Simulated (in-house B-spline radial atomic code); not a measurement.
# Yb⁴⁺: excited configurations in jj coupling

Wanted: excitation energies of Yb⁴⁺ as differences of total energies (ΔSCF).

Method: Dirac-Hartree-Fock, average of configuration, Fermi nucleus, basis-set limit. Code: in-house B-spline radial atomic code version 1.

### Step 1. The atom as given

```
element       : ytterbium (Z = 70)
charge        : +4
electrons     : 66
configuration : 1s2 2s2 2p6 3s2 3p6 3d10 4s2 4p6 4d10 4f-6 4f+6 5s2 5p6
Hamiltonian   : Dirac-Coulomb
nucleus       : Fermi, rms radius 5.311 fm
```

In configurations, a minus sign after the shell means j = l − 1/2 and a plus sign j = l + 1/2; the count of electrons follows.

Settings of the run:

```ini
Z = 70
electrons = 66.0
configuration = 1s2 2s2 2p6 3s2 3p6 3d10 4s2 4p6 4d10 4f-6 4f+6 5s2 5p6
hamiltonian = dirac
method = hf
spin_polarised = False
nucleus = fermi
rms_radius = 5.3108
mass_number = 174
atomic_mass = 173.938867545
speed_of_light = 137.035999084
```

From the earlier run of the reference: total energy -14064.778466 hartree. Levels, eight at most:

```
orbital  occupation  energy (eV)  <r> (bohr)
  4p3/2           4      -421.43      0.5258
  4d3/2           4      -270.45      0.5513
  4d5/2           6      -257.68      0.5625
  5s1/2           2      -116.07       1.181
  5p1/2           2      -86.487       1.292
  5p3/2           4      -78.607       1.379
  4f5/2           6      -72.145      0.6763
  4f7/2           6      -69.626      0.6885
```

### Step 2. 1s2 2s2 2p6 3s2 3p6 3d10 4s2 4p6 4d10 4f-5 4f+8 5s2 5p-2 5p+3

Settings: those of step 1 with these lines changed.

```diff
@@ -2,3 +2,3 @@
 electrons = 66.0
-configuration = 1s2 2s2 2p6 3s2 3p6 3d10 4s2 4p6 4d10 4f-6 4f+6 5s2 5p6
+configuration = 1s2 2s2 2p6 3s2 3p6 3d10 4s2 4p6 4d10 4f-5 4f+8 5s2 5p-2 5p+3
 hamiltonian = dirac
```

From the run's result record (rounded, not every field):

```text
{
  "status": "converged",
  "iterations": 11,
  "energy [hartree]": {"total": -14063.986857, "kinetic": 15617.5017177, "nuclear": -34812.8065385, "coulomb": 5417.23374542, "exact_exchange": -285.915781586},
  "breit [hartree]": {"gaunt": 15.81949, "retardation": -1.671679, "frequency_dependence": -0.2504348},
  "qed [hartree]": {"self_energy": 11.33469, "uehling": -2.002252, "wichmann_kroll": 0.07300988},
  "recoil [hartree]": 0.02784385,
  "total_with_corrections [hartree]": -14040.6561878,
  "orbitals [hartree, bohr; first row names the columns]": [
    ["name", "occ", "eps", "<r>"],
    ["1s1/2", 2.0, -2269.515, 0.01966],
    ["2s1/2", 2.0, -390.78064, 0.082687],
    ["2p1/2", 2.0, -371.94575, 0.068804],
    ["2p3/2", 4.0, -333.37683, 0.076263],
    ["3s1/2", 2.0, -91.612279, 0.21567],
    ["3p1/2", 2.0, -83.316879, 0.20582],
    ["3p3/2", 4.0, -75.001374, 0.21968],
    ["3d3/2", 4.0, -61.076518, 0.19344],
    ["3d5/2", 6.0, -59.303319, 0.19781],
    ["4s1/2", 2.0, -20.567136, 0.48821],
    ["4p1/2", 2.0, -17.147224, 0.49672],
    ["4p3/2", 4.0, -15.269624, 0.52764],
    ["4d3/2", 4.0, -9.6093907, 0.55382],
    ["4d5/2", 6.0, -9.3258861, 0.56483],
    ["4f5/2", 5.0, -2.4013406, 0.69902],
    ["4f7/2", 8.0, -2.3633042, 0.7073],
    ["5s1/2", 2.0, -4.1180802, 1.1926],
    ["5p1/2", 2.0, -3.0787107, 1.3114],
    ["5p3/2", 3.0, -2.8274132, 1.3966]
  ],
  "sum_r [bohr^k]": {"-1": 497.3467, "1": 32.3658, "2": 28.78815},
  "energy_minus_base [hartree]": 0.791608769,
  "energy_minus_base_with_corrections [hartree]": 0.780806886
}
```

Wall time 1.1 s (1 thread, shared host).

energy_minus_base is the energy less that of the reference run.

### Step 3. 1s2 2s2 2p6 3s2 3p6 3d10 4s2 4p6 4d10 4f-5 4f+6 5s2 5p6 6f-1

Settings: those of step 2 with these lines changed.

```diff
@@ -2,3 +2,3 @@
 electrons = 66.0
-configuration = 1s2 2s2 2p6 3s2 3p6 3d10 4s2 4p6 4d10 4f-5 4f+8 5s2 5p-2 5p+3
+configuration = 1s2 2s2 2p6 3s2 3p6 3d10 4s2 4p6 4d10 4f-5 4f+6 5s2 5p6 6f-1
 hamiltonian = dirac
```

Main fields:

```text
{
  "status": "converged",
  "iterations": 10,
  "energy [hartree]": {"total": -14062.865127, "kinetic": 15617.4190668, "nuclear": -34751.7046048, "coulomb": 5355.22272671, "exact_exchange": -283.802315632},
  "breit [hartree]": {"gaunt": 15.83559, "retardation": -1.674104, "frequency_dependence": -0.2509487},
  "qed [hartree]": {"self_energy": 11.33699, "uehling": -2.002485, "wichmann_kroll": 0.07301857},
  "recoil [hartree]": 0.02787065,
  "total_with_corrections [hartree]": -14039.5191969,
  "orbitals [hartree, bohr; first row names the columns]": [
    ["name", "occ", "eps", "<r>"],
    ["1s1/2", 2.0, -2270.4092, 0.01966],
    ["2s1/2", 2.0, -391.74763, 0.082694],
    ["2p1/2", 2.0, -372.89755, 0.068811],
    ["2p3/2", 4.0, -334.33912, 0.07627],
    ["3s1/2", 2.0, -92.667677, 0.21569],
    ["3p1/2", 2.0, -84.378757, 0.20587],
    ["3p3/2", 4.0, -76.048508, 0.21967],
    ["3d3/2", 4.0, -62.137465, 0.19353],
    ["3d5/2", 6.0, -60.325422, 0.19778],
    ["4s1/2", 2.0, -21.572808, 0.48642],
    ["4p1/2", 2.0, -18.169094, 0.49453],
    ["4p3/2", 4.0, -16.229254, 0.52424],
    ["4d3/2", 4.0, -10.602767, 0.54838],
    ["4d5/2", 6.0, -10.204501, 0.5592],
    ["4f5/2", 5.0, -3.3442231, 0.6527],
    ["4f7/2", 6.0, -3.2712267, 0.66187],
    ["5s1/2", 2.0, -4.78895, 1.154],
    ["5p1/2", 2.0, -3.6579456, 1.253],
    ["5p3/2", 4.0, -3.3507588, 1.3312],
    ["6f5/2", 1.0, -0.50590661, 6.1916]
  ],
  "sum_r [bohr^k]": {"-1": 496.4739, "1": 37.50281, "2": 70.81662},
  "energy_minus_base [hartree]": 1.91333881,
  "energy_minus_base_with_corrections [hartree]": 1.91779779
}
```

Wall time 1.3 s (1 thread, shared host).

### Step 4. Run with 1s2 2s2 2p6 3s2 3p6 3d10 4s2 4p6 4d10 4f-5 4f+6 5s2 5p6 8p+1

Settings: those of step 3 with these lines changed.

```diff
@@ -2,3 +2,3 @@
 electrons = 66.0
-configuration = 1s2 2s2 2p6 3s2 3p6 3d10 4s2 4p6 4d10 4f-5 4f+6 5s2 5p6 6f-1
+configuration = 1s2 2s2 2p6 3s2 3p6 3d10 4s2 4p6 4d10 4f-5 4f+6 5s2 5p6 8p+1
 hamiltonian = dirac
```

Main fields:

```text
{
  "status": "converged",
  "iterations": 10,
  "energy [hartree]": {"total": -14062.801309, "kinetic": 15617.3669742, "nuclear": -34748.1460283, "coulomb": 5351.77806437, "exact_exchange": -283.800319275},
  "breit [hartree]": {"gaunt": 15.83586, "retardation": -1.674156, "frequency_dependence": -0.2509639},
  "qed [hartree]": {"self_energy": 11.33702, "uehling": -2.002486, "wichmann_kroll": 0.07301862},
  "recoil [hartree]": 0.02787038,
  "total_with_corrections [hartree]": -14039.455139,
  "orbitals [hartree, bohr; first row names the columns]": [
    ["name", "occ", "eps", "<r>"],
    ["1s1/2", 2.0, -2270.4604, 0.01966],
    ["2s1/2", 2.0, -391.80012, 0.082694],
    ["2p1/2", 2.0, -372.94973, 0.068811],
    ["2p3/2", 4.0, -334.39157, 0.07627],
    ["3s1/2", 2.0, -92.721413, 0.21569],
    ["3p1/2", 2.0, -84.432213, 0.20587],
    ["3p3/2", 4.0, -76.102374, 0.21967],
    ["3d3/2", 4.0, -62.190665, 0.19353],
    ["3d5/2", 6.0, -60.379108, 0.19778],
    ["4s1/2", 2.0, -21.626175, 0.48641],
    ["4p1/2", 2.0, -18.22203, 0.49452],
    ["4p3/2", 4.0, -16.282662, 0.52422],
    ["4d3/2", 4.0, -10.655289, 0.54838],
    ["4d5/2", 6.0, -10.257646, 0.55918],
    ["4f5/2", 5.0, -3.3960963, 0.6529],
    ["4f7/2", 6.0, -3.3243657, 0.66179],
    ["5s1/2", 2.0, -4.8422817, 1.1537],
    ["5p1/2", 2.0, -3.7099546, 1.2523],
    ["5p3/2", 4.0, -3.4038549, 1.3304],
    ["8p3/2", 1.0, -0.44203142, 8.3715]
  ],
  "sum_r [bohr^k]": {"-1": 496.423, "1": 39.67771, "2": 105.2052},
  "energy_minus_base [hartree]": 1.97715678,
  "energy_minus_base_with_corrections [hartree]": 1.98185564
}
```

It took 1.5 s on 1 thread, shared host.

### Step 5. Configuration 1s2 2s2 2p6 3s2 3p6 3d10 4s2 4p6 4d-3 4d+6 4f-5 4f+7 5s2 5p6 8g+1

Settings: those of step 4 with these lines changed.

```diff
@@ -2,3 +2,3 @@
 electrons = 66.0
-configuration = 1s2 2s2 2p6 3s2 3p6 3d10 4s2 4p6 4d10 4f-5 4f+6 5s2 5p6 8p+1
+configuration = 1s2 2s2 2p6 3s2 3p6 3d10 4s2 4p6 4d-3 4d+6 4f-5 4f+7 5s2 5p6 8g+1
 hamiltonian = dirac
```

Main fields:

```text
{
  "status": "converged",
  "iterations": 10,
  "energy [hartree]": {"total": -14055.3513861, "kinetic": 15609.252061, "nuclear": -34721.4400753, "coulomb": 5339.51975652, "exact_exchange": -282.683128313},
  "breit [hartree]": {"gaunt": 15.81546, "retardation": -1.671795, "frequency_dependence": -0.2511271},
  "qed [hartree]": {"self_energy": 11.33826, "uehling": -2.002619, "wichmann_kroll": 0.07302344},
  "recoil [hartree]": 0.02787762,
  "total_with_corrections [hartree]": -14032.0223041,
  "orbitals [hartree, bohr; first row names the columns]": [
    ["name", "occ", "eps", "<r>"],
    ["1s1/2", 2.0, -2270.8491, 0.01966],
    ["2s1/2", 2.0, -392.13985, 0.082684],
    ["2p1/2", 2.0, -373.284, 0.068799],
    ["2p3/2", 4.0, -334.74721, 0.076259],
    ["3s1/2", 2.0, -92.918272, 0.21562],
    ["3p1/2", 2.0, -84.623856, 0.20576],
    ["3p3/2", 4.0, -76.30795, 0.21959],
    ["3d3/2", 4.0, -62.365594, 0.19366],
    ["3d5/2", 6.0, -60.617597, 0.19771],
    ["4s1/2", 2.0, -21.732553, 0.48608],
    ["4p1/2", 2.0, -18.213175, 0.49416],
    ["4p3/2", 4.0, -16.420806, 0.52374],
    ["4d3/2", 3.0, -10.766093, 0.54736],
    ["4d5/2", 6.0, -10.443866, 0.55804],
    ["4f5/2", 5.0, -3.4331435, 0.65346],
    ["4f7/2", 7.0, -3.4632082, 0.6565],
    ["5s1/2", 2.0, -4.9256463, 1.1513],
    ["5p1/2", 2.0, -3.782927, 1.2505],
    ["5p3/2", 4.0, -3.4846214, 1.3264],
    ["8g9/2", 1.0, -0.196081, 17.099]
  ],
  "sum_r [bohr^k]": {"-1": 496.0415, "1": 48.44596, "2": 357.8436},
  "energy_minus_base [hartree]": 9.42707966,
  "energy_minus_base_with_corrections [hartree]": 9.4146906
}
```

Run time: 1.8 s. Hardware: 1 thread, shared host.

### Step 6. Run with 1s2 2s2 2p6 3s2 3p6 3d10 4s2 4p6 4d10 4f-6 4f+5 5s2 5p6 8g-1

Settings of the run:

```ini
Z = 70
electrons = 66.0
configuration = 1s2 2s2 2p6 3s2 3p6 3d10 4s2 4p6 4d10 4f-6 4f+5 5s2 5p6 8g-1
hamiltonian = dirac
method = hf
spin_polarised = False
nucleus = fermi
rms_radius = 5.3108
mass_number = 174
atomic_mass = 173.938867545
speed_of_light = 137.035999084
```

Main fields:

```text
{
  "status": "converged",
  "iterations": 11,
  "energy [hartree]": {"total": -14062.640665, "kinetic": 15617.2981628, "nuclear": -34743.6663171, "coulomb": 5347.97086483, "exact_exchange": -284.243375484},
  "breit [hartree]": {"gaunt": 15.83867, "retardation": -1.674103, "frequency_dependence": -0.2509331},
  "qed [hartree]": {"self_energy": 11.33676, "uehling": -2.002484, "wichmann_kroll": 0.07301853},
  "recoil [hartree]": 0.02786931,
  "total_with_corrections [hartree]": -14039.291867,
  "orbitals [hartree, bohr; first row names the columns]": [
    ["name", "occ", "eps", "<r>"],
    ["1s1/2", 2.0, -2270.524, 0.01966],
    ["2s1/2", 2.0, -391.86213, 0.082694],
    ["2p1/2", 2.0, -373.01247, 0.068811],
    ["2p3/2", 4.0, -334.45337, 0.07627],
    ["3s1/2", 2.0, -92.782965, 0.21569],
    ["3p1/2", 2.0, -84.511343, 0.2059],
    ["3p3/2", 4.0, -76.153958, 0.21965],
    ["3d3/2", 4.0, -62.282991, 0.19363],
    ["3d5/2", 6.0, -60.419484, 0.19772],
    ["4s1/2", 2.0, -21.691915, 0.48645],
    ["4p1/2", 2.0, -18.329693, 0.49461],
    ["4p3/2", 4.0, -16.328614, 0.52427],
    ["4d3/2", 4.0, -10.802908, 0.54833],
    ["4d5/2", 6.0, -10.271013, 0.55935],
    ["4f5/2", 6.0, -3.4866528, 0.65199],
    ["4f7/2", 5.0, -3.3743241, 0.66294],
    ["5s1/2", 2.0, -4.9104477, 1.1537],
    ["5p1/2", 2.0, -3.7861517, 1.2507],
    ["5p3/2", 4.0, -3.4682312, 1.3308],
    ["8g7/2", 1.0, -0.1960745, 17.1]
  ],
  "sum_r [bohr^k]": {"-1": 496.359, "1": 48.39686, "2": 357.8059},
  "energy_minus_base [hartree]": 2.13780078,
  "energy_minus_base_with_corrections [hartree]": 2.14512772
}
```

Run time: 1.8 s. Hardware: 1 thread, shared host.

### Step 7. Configuration 1s2 2s2 2p6 3s2 3p6 3d10 4s2 4p6 4d10 4f-6 4f+5 5s2 5p6 7f+1

Settings: those of step 6 with these lines changed.

```diff
@@ -2,3 +2,3 @@
 electrons = 66.0
-configuration = 1s2 2s2 2p6 3s2 3p6 3d10 4s2 4p6 4d10 4f-6 4f+5 5s2 5p6 8g-1
+configuration = 1s2 2s2 2p6 3s2 3p6 3d10 4s2 4p6 4d10 4f-6 4f+5 5s2 5p6 7f+1
 hamiltonian = dirac
```

Main fields:

```text
{
  "status": "converged",
  "iterations": 10,
  "energy [hartree]": {"total": -14062.7943129, "kinetic": 15617.445598, "nuclear": -34747.9450367, "coulomb": 5351.95367064, "exact_exchange": -284.248544882},
  "breit [hartree]": {"gaunt": 15.83859, "retardation": -1.674093, "frequency_dependence": -0.2509309},
  "qed [hartree]": {"self_energy": 11.33675, "uehling": -2.002482, "wichmann_kroll": 0.07301846},
  "recoil [hartree]": 0.02786973,
  "total_with_corrections [hartree]": -14039.4455972,
  "orbitals [hartree, bohr; first row names the columns]": [
    ["name", "occ", "eps", "<r>"],
    ["1s1/2", 2.0, -2270.4628, 0.01966],
    ["2s1/2", 2.0, -391.80049, 0.082694],
    ["2p1/2", 2.0, -372.9509, 0.068811],
    ["2p3/2", 4.0, -334.39177, 0.07627],
    ["3s1/2", 2.0, -92.720981, 0.21569],
    ["3p1/2", 2.0, -84.449309, 0.2059],
    ["3p3/2", 4.0, -76.092037, 0.21965],
    ["3d3/2", 4.0, -62.220955, 0.19363],
    ["3d5/2", 6.0, -60.357671, 0.19772],
    ["4s1/2", 2.0, -21.630454, 0.48646],
    ["4p1/2", 2.0, -18.268176, 0.49462],
    ["4p3/2", 4.0, -16.267337, 0.52428],
    ["4d3/2", 4.0, -10.741537, 0.54836],
    ["4d5/2", 6.0, -10.209964, 0.55937],
    ["4f5/2", 6.0, -3.4254368, 0.65214],
    ["4f7/2", 5.0, -3.3137943, 0.66286],
    ["5s1/2", 2.0, -4.8505151, 1.154],
    ["5p1/2", 2.0, -3.7265576, 1.2512],
    ["5p3/2", 4.0, -3.4092905, 1.3316],
    ["7f7/2", 1.0, -0.34977462, 9.5128]
  ],
  "sum_r [bohr^k]": {"-1": 496.4202, "1": 40.81577, "2": 129.8214},
  "energy_minus_base [hartree]": 1.98415286,
  "energy_minus_base_with_corrections [hartree]": 1.9913975
}
```

It took 1.4 s on 1 thread, shared host.

### Step 8. Energies above the reference

| net move | configuration | energy above the reference (eV) | with Breit, QED, recoil (eV) | largest <r> (bohr) |
| --- | --- | --- | --- | --- |
| 4f5/2, 5p3/2 → 2×4f7/2 | 1s2 2s2 2p6 3s2 3p6 3d10 4s2 4p6 4d10 4f-5 4f+8 5s2 5p-2 5p+3 | 21.541 | 21.247 | 1.40 |
| 4f5/2 → 6f5/2 | 1s2 2s2 2p6 3s2 3p6 3d10 4s2 4p6 4d10 4f-5 4f+6 5s2 5p6 6f-1 | 52.065 | 52.186 | 6.19 |
| 4f5/2 → 8p3/2 | 1s2 2s2 2p6 3s2 3p6 3d10 4s2 4p6 4d10 4f-5 4f+6 5s2 5p6 8p+1 | 53.801 | 53.929 | 8.37 |
| 4f7/2 → 7f7/2 | 1s2 2s2 2p6 3s2 3p6 3d10 4s2 4p6 4d10 4f-6 4f+5 5s2 5p6 7f+1 | 53.992 | 54.189 | 9.51 |
| 4f7/2 → 8g7/2 | 1s2 2s2 2p6 3s2 3p6 3d10 4s2 4p6 4d10 4f-6 4f+5 5s2 5p6 8g-1 | 58.173 | 58.372 | 17.1 |
| 4d3/2, 4f5/2 → 4f7/2, 8g9/2 | 1s2 2s2 2p6 3s2 3p6 3d10 4s2 4p6 4d-3 4d+6 4f-5 4f+7 5s2 5p6 8g+1 | 256.52 | 256.19 | 17.1 |

At the bottom stands 4f5/2, 5p3/2 → 2×4f7/2 (21.541 eV), at the top 4d3/2, 4f5/2 → 4f7/2, 8g9/2 (256.52 eV). Koopmans' estimate of the ionisation threshold is 69.626 eV; 1 configuration exceeds it by over 2 % and could autoionise. Two partly filled shells share a symmetry and can mix in the average, which may lower the energy, for: 4f5/2 → 6f5/2; 4f7/2 → 7f7/2. These are averages over configurations, without correlation, not spectroscopic levels.
